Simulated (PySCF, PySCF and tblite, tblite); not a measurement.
# C₂H₇GeN₃Si: a path driven as a shift of bonds, and NMR exchange, part 2 of 2

PySCF and tblite. Atoms count from 0. Earlier steps stand in the parts before.

## 10. Shieldings, saddle of leg 1: PBE0/pcSseg-1

What the job is given:

```
{"job": {"kind": "nmr", "xc": "PBE0", "basis": "pcSseg-1", "pop": false}, "charge": 0, "multiplicity": 1}
Si     2.880593    -0.135551     0.166792
C      1.018192     0.058577     0.098167
C      0.179041     0.399482    -0.963329
N     -1.053552     0.462536    -0.476119
Ge    -2.842743    -0.154976     0.164396
N     -0.970548     0.145854     0.838131
N      0.243557    -0.108290     1.181037
H      3.365358     0.026807    -1.208048
H      3.200518    -1.471799     0.667070
H      3.447384     0.899348     1.030867
H      0.407666     0.607776    -1.988587
H     -3.131409    -1.305897     1.101285
H     -3.407964     1.154925     0.597705
H     -3.336094    -0.578792    -1.209367
```

Log:

```text
coarse grid: 56856 points
cycle   1  E = -2610.1038729541  dE =  5.251e-01  |g| = 9.024e-01  |ddm| = 3.779e+00
cycle   2  E = -2610.0555684120  dE =  4.830e-02  |g| = 9.777e-01  |ddm| = 1.049e+00
cycle   3  E = -2610.1521053645  dE = -9.654e-02  |g| = 2.614e-01  |ddm| = 7.675e-01
cycle   4  E = -2610.1661614423  dE = -1.406e-02  |g| = 8.504e-02  |ddm| = 2.602e-01
cycle   5  E = -2610.1674070081  dE = -1.246e-03  |g| = 9.729e-03  |ddm| = 5.867e-02
cycle   6  E = -2610.1674144183  dE = -7.410e-06  |g| = 7.409e-03  |ddm| = 1.249e-02
cycle   7  E = -2610.1674254412  dE = -1.102e-05  |g| = 1.594e-03  |ddm| = 6.359e-03
cycle   8  E = -2610.1674259430  dE = -5.018e-07  |g| = 5.298e-04  |ddm| = 1.857e-03
final grid: 117960 points
cycle   9  E = -2610.1674446781  dE =  7.854e-08  |g| = 8.395e-04  |ddm| = 1.752e-03
cycle  10  E = -2610.1674442964  dE =  3.817e-07  |g| = 1.524e-03  |ddm| = 2.102e-03
cycle  11  E = -2610.1674448375  dE = -5.412e-07  |g| = 2.265e-04  |ddm| = 1.403e-03
cycle  12  E = -2610.1674448485  dE = -1.094e-08  |g| = 2.100e-05  |ddm| = 1.694e-04
cycle  13  E = -2610.1674448486  dE = -9.550e-11  |g| = 4.317e-06  |ddm| = 1.941e-05
converged SCF energy = -2610.1674448486

GIAO shielding tensors (ppm)
atom      isotropic    diamagn.    paramagn.     s11        s22        s33       span
  0 Si     433.951     879.933    -445.982    420.603    423.534    457.717     37.114
  1 C       46.012     256.925    -210.913    -32.292     23.025    147.303    179.595
  2 C       43.766     252.004    -208.238    -36.611     38.388    129.522    166.134
  3 N      -51.666     332.784    -384.450   -194.548   -136.288    175.836    370.384
  4 Ge    1483.187    2753.278   -1270.091   1373.036   1437.804   1638.721    265.686
  5 N      -81.235     328.527    -409.762   -211.207   -163.325    130.828    342.036
  6 N     -135.407     323.870    -459.277   -413.850   -178.770    186.400    600.250
  7 H       27.186      28.510      -1.324     23.317     26.357     31.884      8.567
  8 H       27.010      28.210      -1.200     23.530     25.451     32.050      8.520
  9 H       27.086      28.013      -0.927     23.661     25.203     32.396      8.736
 10 H       23.782      32.415      -8.633     21.002     23.604     26.741      5.739
 11 H       25.774      27.716      -1.942     17.831     22.552     36.938     19.107
 12 H       25.764      28.517      -2.753     20.061     21.112     36.120     16.059
 13 H       25.718      27.680      -1.963     17.884     22.526     36.743     18.859
```

Run time: 24 s. Hardware: 1 thread of Arm Neoverse V1, shared host; peak memory 0.82 GiB.

In short: HOMO -7.89 eV, LUMO -0.45 eV; dipole 2.06 D.

## 11. Shieldings, end: PBE0/pcSseg-1

What the job is given:

```
{"job": {"kind": "nmr", "xc": "PBE0", "basis": "pcSseg-1", "pop": false}, "charge": 0, "multiplicity": 1}
Si     2.754825    -0.199154     0.036650
C      0.970973     0.058176    -0.472877
C      0.424055     0.614983    -1.644302
N     -0.891685     0.589351    -1.551833
Ge    -2.848134    -0.234622     0.230187
N     -1.140896     0.042020    -0.377171
N     -0.057478    -0.288078     0.294760
H      3.580872     0.266399    -1.081027
H      2.987854    -1.621553     0.286490
H      3.032419     0.588774     1.237925
H      0.923725     1.012154    -2.504052
H     -2.656873    -0.790585     1.594619
H     -3.530155     1.091447     0.206928
H     -3.499555    -1.187921    -0.715355
```

Log:

```text
coarse grid: 56856 points
cycle   1  E = -2610.1434532782  dE =  4.737e-01  |g| = 9.127e-01  |ddm| = 3.737e+00
cycle   2  E = -2610.0872160475  dE =  5.624e-02  |g| = 1.012e+00  |ddm| = 1.070e+00
cycle   3  E = -2610.1982446971  dE = -1.110e-01  |g| = 2.525e-01  |ddm| = 7.529e-01
cycle   4  E = -2610.2111878031  dE = -1.294e-02  |g| = 8.875e-02  |ddm| = 2.440e-01
cycle   5  E = -2610.2125891270  dE = -1.401e-03  |g| = 1.001e-02  |ddm| = 6.125e-02
cycle   6  E = -2610.2126010496  dE = -1.192e-05  |g| = 5.761e-03  |ddm| = 9.172e-03
cycle   7  E = -2610.2126075239  dE = -6.474e-06  |g| = 1.092e-03  |ddm| = 4.233e-03
final grid: 117960 points
cycle   8  E = -2610.2126324087  dE =  4.047e-07  |g| = 1.786e-03  |ddm| = 2.375e-03
cycle   9  E = -2610.2126305828  dE =  1.826e-06  |g| = 3.420e-03  |ddm| = 3.708e-03
cycle  10  E = -2610.2126330624  dE = -2.480e-06  |g| = 3.142e-04  |ddm| = 2.553e-03
cycle  11  E = -2610.2126330823  dE = -1.997e-08  |g| = 3.944e-05  |ddm| = 2.346e-04
cycle  12  E = -2610.2126330826  dE = -2.897e-10  |g| = 6.397e-06  |ddm| = 3.075e-05
converged SCF energy = -2610.2126330826

GIAO shielding tensors (ppm)
atom      isotropic    diamagn.    paramagn.     s11        s22        s33       span
  0 Si     434.081     880.626    -446.545    417.337    425.282    459.623     42.286
  1 C       45.360     255.664    -210.304    -32.087     25.992    142.174    174.261
  2 C       37.227     253.476    -216.249    -54.491     44.493    121.678    176.169
  3 N     -107.466     325.694    -433.160   -339.587   -166.910    184.100    523.687
  4 Ge    1474.095    2755.746   -1281.651   1384.610   1426.871   1610.804    226.194
  5 N      -15.060     334.026    -349.086   -135.861      3.429     87.253    223.114
  6 N     -131.867     324.293    -456.161   -384.384   -177.935    166.717    551.101
  7 H       27.265      28.648      -1.383     23.493     26.230     32.071      8.578
  8 H       27.130      28.652      -1.522     23.546     25.660     32.183      8.637
  9 H       27.137      28.754      -1.616     23.617     25.573     32.222      8.604
 10 H       23.685      31.622      -7.937     21.396     23.154     26.504      5.108
 11 H       26.447      28.821      -2.374     18.747     22.972     37.620     18.873
 12 H       26.550      28.484      -1.934     19.821     22.104     37.726     17.905
 13 H       26.582      28.402      -1.820     20.036     21.983     37.727     17.691
```

Run time: 23 s. Hardware: 1 thread of Arm Neoverse V1, shared host; peak memory 0.82 GiB.

In short: HOMO -7.78 eV, LUMO -0.42 eV; dipole 1.00 D.

## 12. Kinetics and line shapes

What the job is given:

```
{"job": {"smiles": "[SiH3]c1c[n]([GeH3])nn1", "charge": 0, "mult": 1, "motion": "shift", "what": "1,2-shift in an azole", "atoms": [4, 3, 5], "drives": [{"terms": [["d", [4, 3], 1], ["d", [4, 5], -1]], "neg": true, "n": 14}], "study": "path", "level": {"kind": "nmr", "xc": "PBE0", "basis": "pcSseg-1"}, "fields": [100, 600, 900], "first": 4, "seed": 813, "refine": {"xc": "B3LYP", "basis": "def2-SVP"}, "kind": "path"}, "charge": 0, "multiplicity": 1}
Si     2.928207    -0.032178    -0.292036
C      1.074620    -0.118836    -0.045140
C      0.027449     0.221871    -0.875842
N     -1.099979    -0.041705    -0.182014
Ge    -2.913675     0.090237    -0.463877
N     -0.749632    -0.524569     1.024826
N      0.517671    -0.570274     1.107271
H      3.151776     0.205173    -1.722937
H      3.530658    -1.297802     0.118398
H      3.467331     1.084559     0.485711
H      0.001564     0.616420    -1.872242
H     -3.480685    -0.425076     0.802653
H     -3.217789     1.530425    -0.732987
H     -3.238195    -0.738720    -1.666407
```

Log:

```text
stationary points (kcal/mol above the start)
  n  kind          group   xTB      DFT    lowest mode
  0  minimum      C1       0.00     0.00       7.6
  1  saddle       C1       9.29    23.52    -215.3
  2  minimum      C1      -5.11    -4.79     -25.5

GFN2-xTB energies: T/K, barrier G, reaction G (kcal/mol), k forward, k back (1/s)
 150.00     9.15    -4.76      0.147   1.71e-08
 200.00     9.31    -4.74        281    0.00188
 250.00     9.48    -4.71   2.68e+04       2.05
 298.15     9.66    -4.68   5.18e+05        191
 350.00     9.86    -4.65    5.1e+06   6.36e+03
 400.00    10.06    -4.62   2.66e+07   7.97e+04
 500.00    10.48    -4.55   2.74e+08   2.81e+06

PBE0/pcSseg-1 + D3(BJ) energies: T/K, barrier G, reaction G (kcal/mol), k forward, k back (1/s)
 150.00    23.37    -4.45   2.79e-22    9.2e-29
 200.00    23.53    -4.42   8.08e-14   1.18e-18
 250.00    23.70    -4.40   9.89e-09   1.41e-12
 298.15    23.88    -4.37   1.94e-05   1.21e-08
 350.00    24.08    -4.34    0.00671   1.31e-05
 400.00    24.28    -4.31      0.451      0.002
 500.00    24.70    -4.24        166       2.33
```

Barriers by level (kcal/mol; entropies in cal/(mol K)). Zero-point and thermal terms come from xTB in every row. ΔG‡ leaves symmetry out; the rate counts one path; effective ΔG‡, where given, is the barrier that would give that rate by Eyring's equation alone:

```
                 level    ΔE‡  with zero-point    ΔH‡   ΔS‡  ΔG‡ (298 K)  ΔE of reaction  k at 298 K (1/s)  effective ΔG‡
              GFN2-xTB   9.29             8.78   8.24  -4.7         9.66           -5.11           5.2e+05           9.66
PBE0/pcSseg-1 + D3(BJ)  23.52            23.01  22.47  -4.7        23.88           -4.79           1.9e-05          23.88
```

Sites that the driver pairs across this motion, and where their lines would merge (no couplings; faster rotations or exchange between molecules can average them sooner):

```
nucleus                            sites: shielding (ppm)  proton frequency (MHz)  spread (Hz)  coalescence (K)  lines at 298 K
    15N                       N5: -157.5; N5 (end): -15.1                     900        12996        not given               –
    15N                         N3: 8.9; N3 (end): -107.5                     900        10621        not given               –
    13C                          C2: 45.9; C2 (end): 37.2                     900         1953        not given               –
    15N                      N6: -143.1; N6 (end): -131.9                     900         1028        not given               –
    13C                          C1: 47.7; C1 (end): 45.4                     900          532        not given               –
   29Si                      Si0: 435.3; Si0 (end): 434.1                     900          221        not given               –
     1H                      H10: 23.80; H10 (end): 23.68                     900          100        not given               –
     1H  H11, H12, H13: 26.44; H11, H12, H13 (end): 26.53                     900           76        not given               –
```

A dash: the driver gave no coalescence for this row (it judged the minor form too scarce).

Rows that set an atom against itself at the end compare its shielding in the two forms.

## 13. Results

The summary covers parts 1 to 2.

| quantity | value |
| --- | --- |
| barrier (PBE0/pcSseg-1 + D3(BJ)) | ΔE‡ 23.5, ΔG‡(298 K) 23.9 kcal/mol |
| barrier (GFN2-xTB) | ΔE‡ 9.3 kcal/mol |
| rate at 298 K | 1.9e-05 s⁻¹ |
| end of the path | -4.8 kcal/mol from the start |
| stages that failed or stayed incomplete | 1 |

In words: DFT puts the top 23.5 kcal/mol above the start (xTB: 9.3); the rate from the DFT barrier is 1.9e-05 s⁻¹ at 298 K. An error of 1.4 kcal/mol changes that rate tenfold. A minimum keeps an imaginary mode. The DFT refinement failed, so xTB geometries stand.
